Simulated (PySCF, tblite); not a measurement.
# C₄H₁₂GeOSe: geometry, infrared bands and NMR shifts

Aim: predict the infrared bands and NMR shifts of C₄H₁₂GeOSe (`COC[C@@H](C)[Se][GeH3]`).

Computed with tblite 0.8.0 and PySCF 2.14.0, with density-fitted response routines of our own, on a single molecule in the gas phase. Atoms count from 0, in the outputs and in this text.

### Step 1. Starting geometry

19 atoms, charge 0, multiplicity 1; geometry from: force field or distance geometry start.

Bonds of the start (Å): C0–O1 1.36, O1–C2 1.37, C2–C3 1.52, C3–C4 1.53, C3–Se5 1.94, Se5–Ge6 2.35, C0–H7 1.13, C0–H8 1.11, C0–H9 1.11, C2–H10 1.12, C2–H11 1.11, C3–H12 1.12, C4–H13 1.13, C4–H14 1.09, C4–H15 1.11, Ge6–H16 1.54, Ge6–H17 1.56, Ge6–H18 1.54.

### Step 2. Geometry optimisation with GFN2-xTB

The job: settings as JSON, then the geometry in Å.

```
{"job": {"kind": "relax", "xc": "GFN2-xTB", "basis": "xTB"}, "charge": 0, "multiplicity": 1}
C     -2.431700    -1.246400     0.170300
O     -1.246100    -1.242200     0.833800
C     -0.635300    -0.018800     0.799100
C     -0.326400     0.501700    -0.596000
C      0.332000     1.869300    -0.422100
Se     0.975200    -0.625600    -1.499500
Ge     2.839200    -0.783500    -0.081900
H     -2.835500    -2.291100     0.283900
H     -2.358600    -1.048200    -0.920800
H     -3.189600    -0.569000     0.616600
H     -1.302500     0.764000     1.253600
H      0.302000    -0.022700     1.388600
H     -1.245100     0.610200    -1.224300
H     -0.140600     2.542500    -1.197300
H      1.389300     1.776100    -0.682200
H      0.118300     2.323600     0.563400
H      3.224100     0.614900     0.425300
H      2.442900    -1.769400     1.063400
H      4.078600    -1.376300    -0.781500
```

On the command line:

```
OMP_NUM_THREADS=1 python probes_run.py task.json out
```

This one command runs all jobs of the session in turn.

What it wrote:

```text
step      E/eV     max force
  0    -648.61400    2.643
  1    -648.83866    0.985
  2    -648.92381    0.713
  3    -648.99335    0.709
  4    -649.03973    0.509
  5    -649.07127    0.429
  6    -649.09184    0.348
  7    -649.10794    0.333
  8    -649.12176    0.360
  9    -649.13312    0.314
 10    -649.14051    0.211
 11    -649.14548    0.211
 12    -649.15098    0.201
 13    -649.15793    0.231
 14    -649.16418    0.191
 15    -649.16769    0.118
 16    -649.16943    0.112
 17    -649.17078    0.121
 18    -649.17234    0.129
 19    -649.17418    0.153
 20    -649.17603    0.133
 21    -649.17779    0.120
 22    -649.17961    0.127
 23    -649.18145    0.152
 24    -649.18310    0.120
 25    -649.18446    0.093
 26    -649.18567    0.110
 27    -649.18703    0.115
 28    -649.18896    0.155
 29    -649.19166    0.150
 30    -649.19508    0.167
 31    -649.19926    0.176
 32    -649.20459    0.204
 33    -649.21100    0.286
 34    -649.21878    0.281
 35    -649.22879    0.233
 36    -649.24110    0.276
 37    -649.25270    0.318
 38    -649.21939    0.979
 39    -649.26725    0.260
 40    -649.27414    0.220
 41    -649.28651    0.549
 42    -649.29660    0.178
 43    -649.30097    0.169
 44    -649.31108    0.242
 45    -649.31421    0.118
 46    -649.31737    0.113
 47    -649.32134    0.113
 48    -649.32432    0.117
 49    -649.32678    0.110
 50    -649.32901    0.129
 51    -649.33107    0.094
 52    -649.33302    0.121
 53    -649.33514    0.126
 54    -649.33710    0.104
 55    -649.33851    0.156
 56    -649.33982    0.090
 57    -649.34105    0.077
 58    -649.34255    0.089
 59    -649.34394    0.098
 60    -649.34574    0.088
 61    -649.34716    0.102
 62    -649.34853    0.136
 63    -649.35018    0.127
 64    -649.35247    0.111
 65    -649.35504    0.119
 66    -649.35724    0.103
 67    -649.35898    0.087
 68    -649.36057    0.083
 69    -649.36214    0.084
 70    -649.36351    0.076
 71    -649.36459    0.073
 72    -649.36550    0.063
 73    -649.36629    0.051
 74    -649.36696    0.054
 75    -649.36753    0.062
 76    -649.36806    0.058
 77    -649.36855    0.042
 78    -649.36897    0.051
 79    -649.36936    0.052
 80    -649.36981    0.052
 81    -649.37044    0.070
 82    -649.37127    0.082
 83    -649.37215    0.070
 84    -649.37287    0.060
 85    -649.37337    0.051
 86    -649.37377    0.040
 87    -649.37419    0.049
 88    -649.37468    0.047
 89    -649.37515    0.044
 90    -649.37554    0.047
 91    -649.37587    0.046
 92    -649.37621    0.034
 93    -649.37656    0.039
 94    -649.37687    0.035
 95    -649.37711    0.034
 96    -649.37731    0.031
 97    -649.37749    0.036
 98    -649.37765    0.037
 99    -649.37776    0.023
100    -649.37783    0.016
101    -649.37787    0.015
102    -649.37791    0.013
103    -649.37797    0.021
104    -649.37805    0.031
105    -649.37816    0.029
106    -649.37826    0.020
107    -649.37835    0.018
108    -649.37843    0.020
109    -649.37851    0.022
110    -649.37858    0.022
111    -649.37863    0.019
112    -649.37870    0.018
113    -649.37878    0.029
114    -649.37890    0.032
115    -649.37903    0.024
116    -649.37915    0.028
117    -649.37930    0.031
118    -649.37951    0.043
119    -649.37988    0.063
120    -649.38053    0.083
121    -649.38145    0.135
122    -649.38305    0.122
123    -649.38579    0.215
124    -649.39174    0.208
125    -649.39628    0.214
126    -649.39644    0.232
127    -649.40340    0.135
128    -649.40640    0.110
129    -649.40889    0.103
130    -649.41380    0.119
131    -649.41561    0.107
132    -649.41808    0.091
133    -649.41944    0.098
134    -649.42065    0.124
135    -649.42174    0.104
136    -649.42310    0.075
137    -649.42493    0.077
138    -649.42627    0.102
139    -649.42752    0.092
140    -649.42848    0.080
141    -649.42971    0.074
142    -649.43126    0.072
143    -649.43297    0.105
144    -649.43455    0.107
145    -649.43604    0.090
146    -649.43764    0.077
147    -649.43933    0.069
148    -649.44073    0.065
149    -649.44173    0.070
150    -649.44258    0.074
151    -649.44338    0.066
152    -649.44417    0.056
153    -649.44491    0.049
154    -649.44551    0.047
155    -649.44598    0.051
156    -649.44638    0.040
157    -649.44672    0.041
158    -649.44698    0.036
159    -649.44717    0.029
160    -649.44733    0.034
161    -649.44752    0.041
162    -649.44783    0.060
163    -649.44837    0.080
164    -649.44934    0.094
165    -649.45082    0.105
166    -649.45263    0.117
167    -649.45450    0.106
168    -649.45621    0.088
169    -649.45775    0.088
170    -649.45942    0.099
171    -649.46123    0.113
172    -649.46215    0.170
173    -649.46463    0.098
174    -649.46658    0.115
175    -649.46912    0.091
176    -649.47056    0.110
177    -649.47211    0.094
178    -649.47343    0.077
179    -649.47422    0.100
180    -649.47479    0.061
181    -649.47514    0.055
182    -649.47548    0.042
183    -649.47575    0.042
184    -649.47634    0.050
185    -649.47693    0.064
186    -649.47778    0.063
187    -649.47866    0.059
188    -649.47868    0.094
189    -649.47992    0.087
190    -649.48052    0.057
191    -649.48152    0.048
192    -649.48228    0.054
193    -649.48276    0.034
194    -649.48328    0.041
195    -649.48388    0.031
196    -649.48447    0.027
197    -649.48453    0.099
198    -649.48471    0.050
199    -649.48501    0.037
200    -649.48516    0.029
201    -649.48534    0.042
202    -649.48549    0.028
203    -649.48562    0.032
204    -649.48574    0.022
205    -649.48584    0.019
206    -649.48587    0.028
207    -649.48596    0.013
208    -649.48600    0.013
209    -649.48608    0.013
210    -649.48612    0.015
211    -649.48617    0.015
212    -649.48622    0.011
213    -649.48624    0.011
214    -649.48626    0.009
```

Step by step: (not every step is listed)

```
step  energy from step 0 (eV)  largest force (eV/Å)
   0                   0.0000                2.6432
   1                  -0.2247                0.9845
   2                  -0.3098                0.7134
   3                  -0.3793                0.7094
   4                  -0.4257                0.5093
   5                  -0.4573                0.4286
   6                  -0.4778                0.3482
   7                  -0.4939                0.3326
   8                  -0.5078                0.3601
  28                  -0.5750                0.1551
  48                  -0.7103                0.1173
  68                  -0.7466                0.0832
  88                  -0.7607                0.0473
 108                  -0.7644                0.0201
 128                  -0.7924                0.1099
 148                  -0.8267                0.0648
 168                  -0.8422                0.0881
 188                  -0.8647                0.0943
 208                  -0.8720                0.0132
 209                  -0.8721                0.0127
 210                  -0.8721                0.0152
 211                  -0.8722                0.0148
 212                  -0.8722                0.0112
 213                  -0.8722                0.0110
 214                  -0.8723                0.0093
```

Distances of close pairs at the start and the end, largest changes first:

| bond | before (Å) | after (Å) | change (Å) |
| --- | --- | --- | --- |
| Ge6–H17 | 1.562 | 1.501 | -0.061 |
| C3–Se5 | 1.945 | 2.003 | +0.059 |
| C0–O1 | 1.359 | 1.408 | +0.049 |
| C4–H13 | 1.130 | 1.088 | -0.042 |
| O1–C2 | 1.368 | 1.408 | +0.040 |
| Ge6–H16 | 1.537 | 1.497 | -0.040 |
| C0–H7 | 1.126 | 1.088 | -0.038 |
| Ge6–H18 | 1.542 | 1.513 | -0.028 |

The next job starts from the end point, and lists it.

### Step 3. Harmonic vibrations with GFN2-xTB

The job: settings as JSON, then the geometry in Å.

```
{"job": {"kind": "ir", "xc": "GFN2-xTB", "basis": "xTB"}, "charge": 0, "multiplicity": 1}
C     -1.579228    -1.476223     0.479533
O     -0.392551    -0.874872     0.939919
C     -0.357454     0.528460     0.829214
C      0.011776     1.015789    -0.566166
C     -0.119601     2.523474    -0.684532
Se     1.894924     0.484822    -0.996810
Ge     1.965103    -1.692108    -0.175528
H     -1.501714    -2.532104     0.730366
H     -1.702598    -1.374844    -0.603596
H     -2.451038    -1.042630     0.981492
H     -1.329908     0.952871     1.119512
H      0.397883     0.865224     1.546148
H     -0.620258     0.525151    -1.311687
H      0.187777     2.851996    -1.675482
H      0.511456     3.017291     0.052037
H     -1.152602     2.827448    -0.520045
H      2.025773    -1.806229     1.315610
H      0.912921    -2.589976    -0.758979
H      3.289534    -2.194290    -0.708469
```

What it wrote:

```text
mode    cm-1     km/mol
  1      15.8      0.81
  2      84.2      0.72
  3     111.5      3.26
  4     125.3      7.20
  5     161.4      0.32
  6     212.6      5.38
  7     215.2      7.81
  8     244.9      9.25
  9     279.8      3.48
 10     306.7      0.30
 11     334.4      2.13
 12     427.5      7.57
 13     463.1     55.43
 14     495.5     17.15
 15     509.7     16.52
 16     536.4     11.73
 17     739.9    732.66
 18     837.1    174.98
 19     879.9    142.79
 20     900.1      5.12
 21     934.6      2.41
 22     973.8     24.44
 23    1025.7      1.61
 24    1090.3     13.53
 25    1096.9     48.49
 26    1122.5     12.55
 27    1133.5      2.48
 28    1149.1     28.66
 29    1204.6     21.40
 30    1263.4     20.67
 31    1276.7     17.90
 32    1340.1      8.07
 33    1405.0      0.92
 34    1408.8      9.99
 35    1453.4      2.18
 36    1469.4      9.53
 37    1481.1      2.65
 38    1482.9      6.53
 39    1487.4      2.79
 40    1884.1    188.12
 41    1967.7    419.44
 42    2017.7    435.01
 43    2871.6     70.24
 44    2922.5     33.38
 45    2928.9     23.73
 46    2938.6     31.22
 47    2953.3     38.25
 48    3008.8     44.46
 49    3025.5     20.42
 50    3030.3      7.55
 51    3031.4      9.22
```

Which atoms move in the most intense modes:

```
cm⁻¹  km/mol                         atoms
 463    55.4  H17 40 %, H16 35 %, H18 17 %
 740   732.7  H17 35 %, H16 34 %, H18 28 %
 837   175.0  H17 40 %, H16 39 %, H18 20 %
 880   142.8  H18 50 %, H17 25 %, H16 24 %
1884   188.1  H18 66 %, H17 22 %, H16 12 %
1968   419.4  H17 54 %, H18 32 %, H16 13 %
2018   435.0            H16 74 %, H17 24 %
2872    70.2                      H10 93 %
```

### Step 4. Nuclear shieldings: PBE0/pcSseg-1

Settings changed since step 3:

```diff
@@ -1,2 +1,2 @@
-{"job": {"kind": "ir", "xc": "GFN2-xTB", "basis": "xTB"}, "charge": 0, "multiplicity": 1}
+{"job": {"kind": "nmr", "xc": "PBE0", "basis": "pcSseg-1"}, "charge": 0, "multiplicity": 1}
 C     -1.579228    -1.476223     0.479533
```

Level: GIAO PBE0/pcSseg-1 NMR shielding, non-relativistic, gas phase.

What it wrote:

```text
coarse grid: 70312 points
cycle   1  E = -4712.0003192549  dE = -1.055e+00  |g| = 1.168e+00  |ddm| = 3.972e+00
cycle   2  E = -4711.9461080453  dE =  5.421e-02  |g| = 1.140e+00  |ddm| = 1.302e+00
cycle   3  E = -4712.0897937021  dE = -1.437e-01  |g| = 2.563e-01  |ddm| = 9.309e-01
cycle   4  E = -4712.0995643616  dE = -9.771e-03  |g| = 7.485e-02  |ddm| = 2.025e-01
cycle   5  E = -4712.1002662993  dE = -7.019e-04  |g| = 1.742e-02  |ddm| = 6.112e-02
cycle   6  E = -4712.1003122177  dE = -4.592e-05  |g| = 3.000e-03  |ddm| = 1.612e-02
cycle   7  E = -4712.1003136480  dE = -1.430e-06  |g| = 1.327e-03  |ddm| = 4.099e-03
final grid: 146616 points
cycle   8  E = -4712.1002946818  dE =  4.562e-07  |g| = 1.975e-03  |ddm| = 3.763e-03
cycle   9  E = -4712.1002932666  dE =  1.415e-06  |g| = 3.047e-03  |ddm| = 4.713e-03
cycle  10  E = -4712.1002957103  dE = -2.444e-06  |g| = 1.844e-04  |ddm| = 2.867e-03
cycle  11  E = -4712.1002957177  dE = -7.418e-09  |g| = 2.578e-05  |ddm| = 2.101e-04
cycle  12  E = -4712.1002957178  dE = -7.458e-11  |g| = 7.114e-06  |ddm| = 2.134e-05
converged SCF energy = -4712.1002957178

GIAO shielding tensors (ppm)
atom      isotropic    diamagn.    paramagn.     s11        s22        s33       span
  0 C      128.356     246.035    -117.679     92.679    110.346    182.043     89.364
  1 O      298.920     397.679     -98.758    252.290    297.938    346.534     94.244
  2 C      101.509     246.435    -144.926     69.828     96.607    138.093     68.266
  3 C      145.421     248.989    -103.569    116.667    148.112    171.484     54.817
  4 C      167.127     246.251     -79.123    148.720    161.819    190.844     42.123
  5 Se    1861.720    3000.220   -1138.500   1350.159   1610.999   2624.001   1273.843
  6 Ge    1515.033    2754.046   -1239.012   1393.562   1507.124   1644.414    250.852
  7 H       27.988      29.530      -1.543     23.480     25.599     34.884     11.405
  8 H       28.217      31.425      -3.208     23.977     26.279     34.396     10.419
  9 H       28.728      29.517      -0.789     24.660     25.643     35.880     11.219
 10 H       28.285      32.313      -4.028     22.804     29.187     32.862     10.058
 11 H       27.691      31.754      -4.063     23.881     27.274     31.918      8.038
 12 H       28.217      33.078      -4.861     24.563     25.795     34.293      9.731
 13 H       30.100      28.912       1.188     24.444     28.578     37.278     12.834
 14 H       30.615      29.649       0.966     26.262     28.876     36.707     10.444
 15 H       30.661      29.194       1.467     25.244     27.480     39.259     14.016
 16 H       26.886      29.328      -2.442     19.725     22.652     38.282     18.556
 17 H       27.223      29.917      -2.694     20.374     23.343     37.951     17.578
 18 H       27.488      28.287      -0.799     19.759     22.136     40.567     20.808
```

It took 2.8 min on 1 thread of Intel Xeon at 2.50GHz, shared host; peak memory 1.1 GiB.

The references, computed at this level on geometries of the same kind, shield at (ppm): 1H TMS 31.72, 13C TMS 186.9, 17O H2O 336.1, 77Se Me2Se 1758, 73Ge GeMe4 1331. Their shielding less the atom's gives the shift. The references are single molecules in the gas phase, so shifts against H2O, NH3, PH3, H3PO4 or CFCl3 are not on the usual liquid scales and can be off by tens of ppm. Atoms listed in one row are averaged.

```csv
atoms,environment,σ (ppm),δ (ppm)
C2,sp3 CH2 bonded to O,101.5,85.4
C0,methyl carbon bonded to O,128.4,58.6
C3,sp3 CH bonded to Se,145.4,41.5
C4,methyl carbon,167.1,19.8
"H16, H17, H18",hydrogen on a germanium bonded to Se,27.20,4.52
H11,hydrogen on an sp3 CH2 bonded to O,27.69,4.03
H12,hydrogen on an sp3 CH bonded to Se,28.22,3.50
H10,hydrogen on an sp3 CH2 bonded to O,28.28,3.43
"H7, H8, H9",hydrogen on a methyl carbon bonded to O,28.31,3.41
"H13, H14, H15",hydrogen on a methyl carbon,30.46,1.26
O1,ether oxygen,298.9,37.2
Se5,"selenium bonded to C, Ge",1862,-103
Ge6,"germanium bonded to Se, 3 H",1515,-184
```

The run also stored atomic charges by several schemes (e):

| atoms | Mulliken | IAO | Hirshfeld | ESP fit |
| --- | --- | --- | --- | --- |
| C0 | -0.03 | -0.20 | -0.04 | -0.27 |
| O1 | -0.54 | -0.38 | -0.11 | -0.24 |
| C2 | 0.14 | -0.06 | 0.00 | -0.03 |
| C3 | -0.42 | -0.20 | -0.04 | 0.04 |
| C4 | -0.20 | -0.42 | -0.12 | -0.47 |
| Se5 | -0.29 | -0.13 | -0.07 | -0.24 |
| Ge6 | 0.28 | 0.39 | 0.24 | 0.13 |

Mayer bond orders: C0–O1 0.92, O1–C2 0.91, C2–C3 0.95, C3–C4 1.02, C3–Se5 1.00, Se5–Ge6 0.95.

### Step 5. Outcome

| quantity | value |
| --- | --- |
| strongest single infrared mode (GFN2-xTB) | 740 cm⁻¹, 733 km/mol |
| zero-point energy (GFN2-xTB) | 91.9 kcal/mol |
| 13C shifts against TMS (PBE0/pcSseg-1) | 85.4, 58.6, 41.5, 19.8 ppm |
| 1H shifts against TMS (PBE0/pcSseg-1, means over atoms taken as alike) | 4.52, 4.03, 3.50, 3.43, 3.41, 1.26 ppm |
| 17O shifts against H2O (PBE0/pcSseg-1) | 37.2 ppm |
| 77Se shifts against Me2Se (PBE0/pcSseg-1) | -103 ppm |
| 73Ge shifts against GeMe4 (PBE0/pcSseg-1) | -184 ppm |

Over 214 steps the energy fell by 0.872 eV; of the close pairs, Ge6–H17 changed most, 1.562 to 1.501 Å. No mode is imaginary among the 51: a minimum at this level. The strongest single mode, at 740 cm⁻¹, is spread over several atoms, H17, H16, H18 among them. GFN2-xTB is a fitted tight-binding method: band positions and strengths are rough. Its intensities can rank the bands wrongly. The most deshielded carbon is C2 (sp3 CH2 bonded to O), at 85.4 ppm: pulled downfield by the heteroatom. At PBE0/pcSseg-1: The widest tensor belongs to Se5: span 1274 ppm, with a paramagnetic part of -1138 ppm. Spin-orbit coupling is left out, which matters for shieldings and couplings at and beside the heavy atoms.
